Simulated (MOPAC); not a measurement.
**SnGeH4Cl (SMILES [Cl][SnH][GeH3]): MNDO**

Aim: the vertical ionisation energy of SnGeH4Cl at MNDO, from 2 runs. 

The calculation is run with MOPAC 23.2.5.

15 further runs of the same task are left out: 1 that didn't finish, 14 set aside as unsound or not needed.

### 1 Starting point

The species is SnGeH4Cl (7 atoms), meant as a doublet with charge 0. As SMILES, `[Cl][SnH][GeH3]`. The shape was relaxed beforehand at MNDO.

Bond lengths: Cl1–Sn2 2.293 Å, Sn2–Ge3 2.816 Å, Sn2–H4 1.576 Å, Ge3–H5 1.478 Å, Ge3–H6 1.478 Å, Ge3–H7 1.479 Å. Angles: Cl1–Sn2–Ge3 110.4°, Cl1–Sn2–H4 97.9°, Ge3–Sn2–H4 112.8°, Sn2–Ge3–H5 105.4°, Sn2–Ge3–H6 110.4°, Sn2–Ge3–H7 105.8°, H5–Ge3–H6 112.0°, H5–Ge3–H7 111.4°, H6–Ge3–H7 111.5°.

### 2 Vibrational wavenumbers at MNDO

The input, input.mop:

```
MNDO FORCE UHF DOUBLET THERMO(298,398,100) THREADS=1 AUX(PRECISION=6)
ClGeH4Sn

Cl    -2.615277 +1    -1.540482 +1     0.113378 +1
Sn    -0.378730 +1    -1.427200 +1     0.608143 +1
Ge     0.629838 +1     1.131164 +1     0.004256 +1
H      0.120420 +1    -2.532792 +1    -0.397273 +1
H      0.378728 +1     1.321991 +1    -1.439528 +1
H     -0.045470 +1     2.158668 +1     0.823640 +1
H      2.078250 +1     1.071199 +1     0.295714 +1
```

Command:

```bash
$ mopac input.mop
```

input.out:

```text
MOPAC v23.2.5
MNDO CALCULATION RESULTS
[...]
           Empirical Formula: H4 Cl Sn Ge  =     7 atoms
      MOLECULAR POINT GROUP   :   C1
[...]
 DIPOLE           X         Y         Z       TOTAL
 POINT-CHG.     4.477     1.959     1.980     5.273
 HYBRID        -1.005    -0.339    -1.701     2.005
 SUM            3.471     1.620     0.279     3.841
          GRADIENT NORM =   0.04093
[...]
         ENERGY IS NOT MEANINGFULL. ZERO POINT ENERGY PRINTED
[...]
 FREQUENCY           -20.29         Ge3 -- H 6         +33.3% (-99.9%)      0.3%
[...]
 FREQUENCY            50.18         Sn2 -- Ge3         +33.1% (293.3%)      0.0%
[...]
 FREQUENCY          2098.55         Ge3 -- H 5         +54.7% ( 74.5%)     99.3%
[...]
 FREQUENCY          2102.46         Ge3 -- H 6         +58.7% ( 77.1%)     99.8%
[...]
 FREQUENCY          2120.14         Sn2 -- H 4         +95.8% ( 97.9%)    100.0%
[...]
 FREQUENCY          2128.56         Ge3 -- H 6         +39.2% ( 61.8%)     99.4%
[...]
   TEMP. (K)   PARTITION FUNCTION   H.O.F.    ENTHALPY  HEAT CAPACITY ENTROPY
                                   KCAL/MOL   CAL/MOLE    CAL/K/MOL  CAL/K/MOL
 298.00  VIB.     0.3657D+03                  2756.9552    15.2547    20.9796
         ROT.     0.4546D+06                   888.2803     2.9808    28.8686
         INT.     0.1663D+09                  3645.2355    18.2355    49.8481
         TRA.     0.3389D+28                  1480.4672     4.9680    42.2084
         TOT.                        1.237    5125.7027    23.2036    92.0566
 298.00  VIB.     0.3657D+03                  2756.9552    15.2547    20.9796
         ROT.     0.4546D+06                   888.2803     2.9808    28.8686
[...]
           FORCE CONSTANT IN CARTESIAN COORDINATES (Millidynes/A)
    ATOM   CHEMICAL       X               Y               Z
   NUMBER   SYMBOL  FORCE CONSTANT  FORCE CONSTANT  FORCE CONSTANT
      1      Cl        2.696423        0.053978        0.092388
      2      Sn        2.865431        0.936115        2.235923
      3      Ge        3.765824        2.227897        4.082504
      4       H        0.301209        0.613820        2.039168
      5       H        0.552035        0.604423        1.858019
      6       H        0.431048        0.736856        1.858470
      7       H        2.584123        0.181711        0.253576
[...]
 * JOB ENDED NORMALLY *
[...]
```

It took 0.1 s on 1 thread of Intel Xeon Platinum 8375C at 2.90GHz (Ice Lake), shared host.

### 3 The singlet cation: a single-point energy at MNDO

The input, job.mop:

```
CHARGE=1 1SCF DISP MNDO AUX(PRECISION=6) THREADS=1
ClGeH4Sn, MNDO

Cl -2.615277 1 -1.540482 1 0.113378 1
Sn -0.378730 1 -1.427200 1 0.608143 1
Ge 0.629838 1 1.131164 1 0.004256 1
H 0.120420 1 -2.532792 1 -0.397273 1
H 0.378728 1 1.321991 1 -1.439528 1
H -0.045470 1 2.158668 1 0.823640 1
H 2.078250 1 1.071199 1 0.295714 1
```

Command:

```bash
$ mopac job.mop
```

job.out:

```text
MOPAC v23.2.5
MNDO CALCULATION RESULTS
[...]
           Empirical Formula: H4 Cl Sn Ge  =     7 atoms
      MOLECULAR POINT GROUP   :   C1
[...]
     SCF FIELD WAS ACHIEVED
[...]
                              SUM =        194.17003 KCAL/MOL = FINAL HEAT OF FORMATION
          TOTAL ENERGY            =       -578.20233 EV
          ELECTRONIC ENERGY       =      -1207.77015 EV
          CORE-CORE REPULSION     =        629.56782 EV
          COSMO AREA              =        144.70 SQUARE ANGSTROMS
          COSMO VOLUME            =        141.51 CUBIC ANGSTROMS
          IONIZATION POTENTIAL    =         15.859258 EV
          HOMO LUMO ENERGIES (EV) =        -15.859 -8.074
          NO. OF FILLED LEVELS    =          9
          MOLECULAR WEIGHT        =        230.7646         POINT GROUP:  C1
[...]
                             CARTESIAN COORDINATES
   1   Cl       -2.615277000    -1.540482000     0.113378000
   2   Sn       -0.378730000    -1.427200000     0.608143000
   3   Ge        0.629838000     1.131164000     0.004256000
   4    H        0.120420000    -2.532792000    -0.397273000
   5    H        0.378728000     1.321991000    -1.439528000
   6    H       -0.045470000     2.158668000     0.823640000
   7    H        2.078250000     1.071199000     0.295714000
           Empirical Formula: H4 Cl Sn Ge  =     7 atoms
      MOLECULAR POINT GROUP   :   C1
[...]
              NET ATOMIC CHARGES AND DIPOLE CONTRIBUTIONS
  ATOM NO.   TYPE          CHARGE      No. of ELECS.   s-Pop       p-Pop
    1         Cl          -0.248388        7.2484     1.98521     5.26318
    2         Sn           0.521125        3.4789     1.80120     1.67767
    3         Ge           1.844179        2.1558     0.95796     1.19786
    4          H          -0.173805        1.1738     1.17381
    5          H          -0.312813        1.3128     1.31281
    6          H          -0.313053        1.3131     1.31305
    7          H          -0.317244        1.3172     1.31724
 DIPOLE           X         Y         Z       TOTAL
 POINT-CHG.     5.844     6.446     0.653     8.726
 HYBRID        -1.328    -3.024    -0.103     3.304
 SUM            4.516     3.423     0.550     5.693
[...]
 * JOB ENDED NORMALLY *
[...]
```

It took 0.04 s on 1 thread of Intel Xeon Platinum 8375C at 2.90GHz (Ice Lake), shared host.

### 4 Summary of results

Level: MNDO.

| quantity | value |
| --- | --- |
| run 2, MNDO: heat of formation | 1.2 kcal/mol |
| run 2, MNDO: lowest harmonic wavenumber | 20i cm⁻¹ (imaginary) |
| run 2, MNDO: highest harmonic wavenumber | 2129 cm⁻¹ |
| singlet cation: total energy | -21.24854 Eh |
| singlet cation: HOMO energy | -15.86 eV |
| singlet cation: LUMO energy | -8.07 eV |
| singlet cation: HOMO–LUMO gap | 7.79 eV |
| singlet cation: heat of formation | 194.2 kcal/mol |
| vertical ionisation energy (to the singlet cation) | 8.366 eV |

What this shows: The vertical ionisation energy comes to 8.37 eV (807 kJ/mol). Only the singlet of the ionised species was computed; a triplet could lie lower. 1 mode is imaginary (lowest 20i cm⁻¹); so small a value may be numerical noise or a very soft motion.
